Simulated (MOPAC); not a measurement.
# GaBH4S2O (SMILES OBS[S][GaH2]): PM6-D3H4 (COSMO methanol)

What is the vertical ionisation energy of GaBH4S2O at PM6-D3H4 (COSMO methanol)? 

Program for the calculation: MOPAC 23.2.5.

6 further runs of the same task are left out: 5 that didn't finish, 1 set aside as unsound or not needed.

### 1 The structure to begin with

The species is GaBH4S2O (9 atoms), meant as a singlet with charge 0. SMILES: `OBS[S][GaH2]`. Geometry: a GFN2-xTB relaxation, a rough one for these elements and not checked as a minimum. This is one conformer, not always the lowest.

Bond lengths: O1–B2 1.306 Å, B2–S3 1.839 Å, S3–S4 2.138 Å, S4–Ga5 2.246 Å, O1–H6 0.970 Å, B2–H7 1.164 Å, Ga5–H8 1.546 Å, Ga5–H9 1.557 Å. Angles: O1–B2–S3 122.2°, B2–S3–S4 101.4°, S3–S4–Ga5 69.7°, O1–B2–H7 121.4°, S3–B2–H7 116.4°, B2–O1–H6 119.1°, S4–Ga5–H8 121.4°, S4–Ga5–H9 117.3°, H8–Ga5–H9 121.3°.

### 2 Energy and forces at PM6-D3H4 (COSMO methanol)

input.mop

```
PM6-D3H4 GRADIENTS DISP 1SCF EPS=32.6 AUX(PRECISION=6) THREADS=1
BGaH4OS2
OBS[S][GaH2]
O     0.000000  0    0.000000  0    0.000000  0   0   0   0
B     1.306179  1    0.000000  0    0.000000  0   1   0   0
S     1.839342  1  122.217620  1    0.000000  0   2   1   0
S     2.138431  1  101.359510  1    2.577100  1   3   2   1
Ga    2.245646  1   69.700720  1  -92.506930  1   4   3   2
H     0.970225  1  119.061810  1   -4.354870  1   1   2   3
H     1.164453  1  121.379350  1  177.040230  1   2   1   6
H     1.545977  1  121.386310  1  -89.855300  1   5   4   3
H     1.557314  1  121.260170  1  176.354530  1   5   8   4
```

Launch:

```
mopac input.mop
```

input.out, cut to the lines that bear on the results:

```text
MOPAC v23.2.5
PM6-D3H4 CALCULATION RESULTS
[...]
           Empirical Formula: H4 O B S2 Ga  =     9 atoms
      MOLECULAR POINT GROUP   :   C1
[...]
     SCF FIELD WAS ACHIEVED
[...]
                              SUM =        -91.74250 KCAL/MOL = FINAL HEAT OF FORMATION
          VAN DER WAALS AREA      =        137.59 SQUARE ANGSTROMS
          TOTAL ENERGY            =       -812.36924 EV
          ELECTRONIC ENERGY       =       -713.02541 EV
          CORE-CORE REPULSION     =        -99.34383 EV
          DIELECTRIC ENERGY       =         -0.31788 EV
          COSMO AREA              =        137.59 SQUARE ANGSTROMS
          COSMO VOLUME            =        134.22 CUBIC ANGSTROMS
          GRADIENT NORM           =         67.89306          =       22.63102 PER ATOM
          IONIZATION POTENTIAL    =          9.794693 EV
          HOMO LUMO ENERGIES (EV) =         -9.795 -1.958
          NO. OF FILLED LEVELS    =         14
[...]
                             CARTESIAN COORDINATES
   1    O        0.000000000     0.000000000     0.000000000
   2    B        1.306179000     0.000000000     0.000000000
   3    S        2.286799316     1.556137137     0.000000000
   4    S        0.739413162     3.029092238     0.094268248
   5   Ga        1.286598484     2.609658380    -2.042923699
   6    H       -0.471289576     0.845621491     0.064397056
   7    H        1.912511970    -0.993843693    -0.024203971
   8    H        2.395909828     3.410993140    -2.762184312
   9    H        0.446829939     1.536463295    -2.796759223
           Empirical Formula: H4 O B S2 Ga  =     9 atoms
      MOLECULAR POINT GROUP   :   C1
[...]
              NET ATOMIC CHARGES AND DIPOLE CONTRIBUTIONS
  ATOM NO.   TYPE          CHARGE      No. of ELECS.   s-Pop       p-Pop       d-Pop
    1          O          -0.453022        6.4530     1.68560     4.76743
    2          B           0.321412        2.6786     1.02736     1.65123
    3          S          -0.084515        6.0845     1.92308     4.03869     0.12275
    4          S          -0.303220        6.3032     1.95771     4.25848     0.08703
    5         Ga          -0.355923        3.3559     1.32149     2.03443
    6          H           0.379209        0.6208     0.62079
    7          H           0.118509        0.8815     0.88149
    8          H           0.185346        0.8147     0.81465
    9          H           0.192203        0.8078     0.80780
 DIPOLE           X         Y         Z       TOTAL
 POINT-CHG.     0.587    -4.075    -1.582     4.411
 HYBRID        -0.424     1.986     0.941     2.238
 SUM            0.163    -2.089    -0.642     2.191
[...]
 * JOB ENDED NORMALLY *
[...]
```

Run time: 0.06 s. Hardware: 1 thread of Arm Neoverse N1, shared host.

### 3 The doublet cation, same level

mol.mop

```
1SCF DISP CHARGE=1 GRADIENTS EPS=32.6 PM6-D3H4 THREADS=1 AUX(PRECISION=6)
BGaH4OS2, PM6-D3H4

O     0.000000  0    0.000000  0    0.000000  0   0   0   0
B     1.306179  1    0.000000  0    0.000000  0   1   0   0
S     1.839342  1  122.217620  1    0.000000  0   2   1   0
S     2.138431  1  101.359510  1    2.577100  1   3   2   1
Ga    2.245646  1   69.700720  1  -92.506930  1   4   3   2
H     0.970225  1  119.061810  1   -4.354870  1   1   2   3
H     1.164453  1  121.379350  1  177.040230  1   2   1   6
H     1.545977  1  121.386310  1  -89.855300  1   5   4   3
H     1.557314  1  121.260170  1  176.354530  1   5   8   4
```

Launch:

```
mopac mol.mop
```

mol.out, cut to the lines that bear on the results:

```text
MOPAC v23.2.5
PM6-D3H4 CALCULATION RESULTS
[...]
           Empirical Formula: H4 O B S2 Ga  =     9 atoms
      MOLECULAR POINT GROUP   :   C1
[...]
     SCF FIELD WAS ACHIEVED
[...]
                              SUM =         67.04774 KCAL/MOL = FINAL HEAT OF FORMATION
          VAN DER WAALS AREA      =        137.59 SQUARE ANGSTROMS
          TOTAL ENERGY            =       -805.48344 EV
          ELECTRONIC ENERGY       =       -706.13961 EV
          CORE-CORE REPULSION     =        -99.34383 EV
          DIELECTRIC ENERGY       =         -2.52953 EV
          COSMO AREA              =        137.59 SQUARE ANGSTROMS
          COSMO VOLUME            =        134.22 CUBIC ANGSTROMS
          GRADIENT NORM           =         79.00204          =       26.33401 PER ATOM
          IONIZATION POTENTIAL    =         10.555373 EV
          ALPHA SOMO LUMO (EV)    =        -10.735 -2.920
[...]
              NET ATOMIC CHARGES AND DIPOLE CONTRIBUTIONS
  ATOM NO.   TYPE          CHARGE      No. of ELECS.   s-Pop       p-Pop       d-Pop
    1          O          -0.435040        6.4350     1.68456     4.75048
    2          B           0.382233        2.6178     1.02145     1.59632
    3          S          -0.107696        6.1077     1.92524     4.03362     0.14883
    4          S           0.566335        5.4337     1.94284     3.35546     0.13537
    5         Ga          -0.341760        3.3418     1.34174     2.00002
    6          H           0.372796        0.6272     0.62720
    7          H           0.121499        0.8785     0.87850
    8          H           0.216066        0.7839     0.78393
    9          H           0.225568        0.7744     0.77443
 DIPOLE           X         Y         Z       TOTAL
 POINT-CHG.    -1.627    -0.446     2.043     2.649
 HYBRID         0.512     1.413     1.115     1.872
 SUM           -1.114     0.967     3.159     3.486
[...]
                    (S**2)  =    0.766977
[...]
 * JOB ENDED NORMALLY *
[...]
```

It took 0.08 s on 1 thread of Arm Neoverse N1, shared host.

### 4 Results

At PM6-D3H4 (COSMO methanol):

```
                                          quantity           value
                    singlet GaBH4S2O: total energy    -29.85402 Eh
                   singlet GaBH4S2O: dipole moment          2.19 D
                     singlet GaBH4S2O: HOMO energy        -9.79 eV
                     singlet GaBH4S2O: LUMO energy        -1.96 eV
                   singlet GaBH4S2O: HOMO–LUMO gap         7.84 eV
               singlet GaBH4S2O: dispersion energy    -3.29 kJ/mol
               singlet GaBH4S2O: heat of formation  -91.7 kcal/mol
                      doublet cation: total energy    -29.60097 Eh
        doublet cation: HOMO energy (over α and β)       -10.55 eV
        doublet cation: LUMO energy (over α and β)        -3.85 eV
                 doublet cation: dispersion energy    -3.29 kJ/mol
                 doublet cation: heat of formation   67.0 kcal/mol
                              doublet cation: ⟨S²⟩           0.767
vertical ionisation energy (to the doublet cation)        6.886 eV
```

In words: Removing an electron at fixed nuclei costs 6.89 eV (159 kcal/mol). The continuum is in equilibrium with both charges, so this lies below a true vertical value in solution, where the slow polarisation stays frozen.
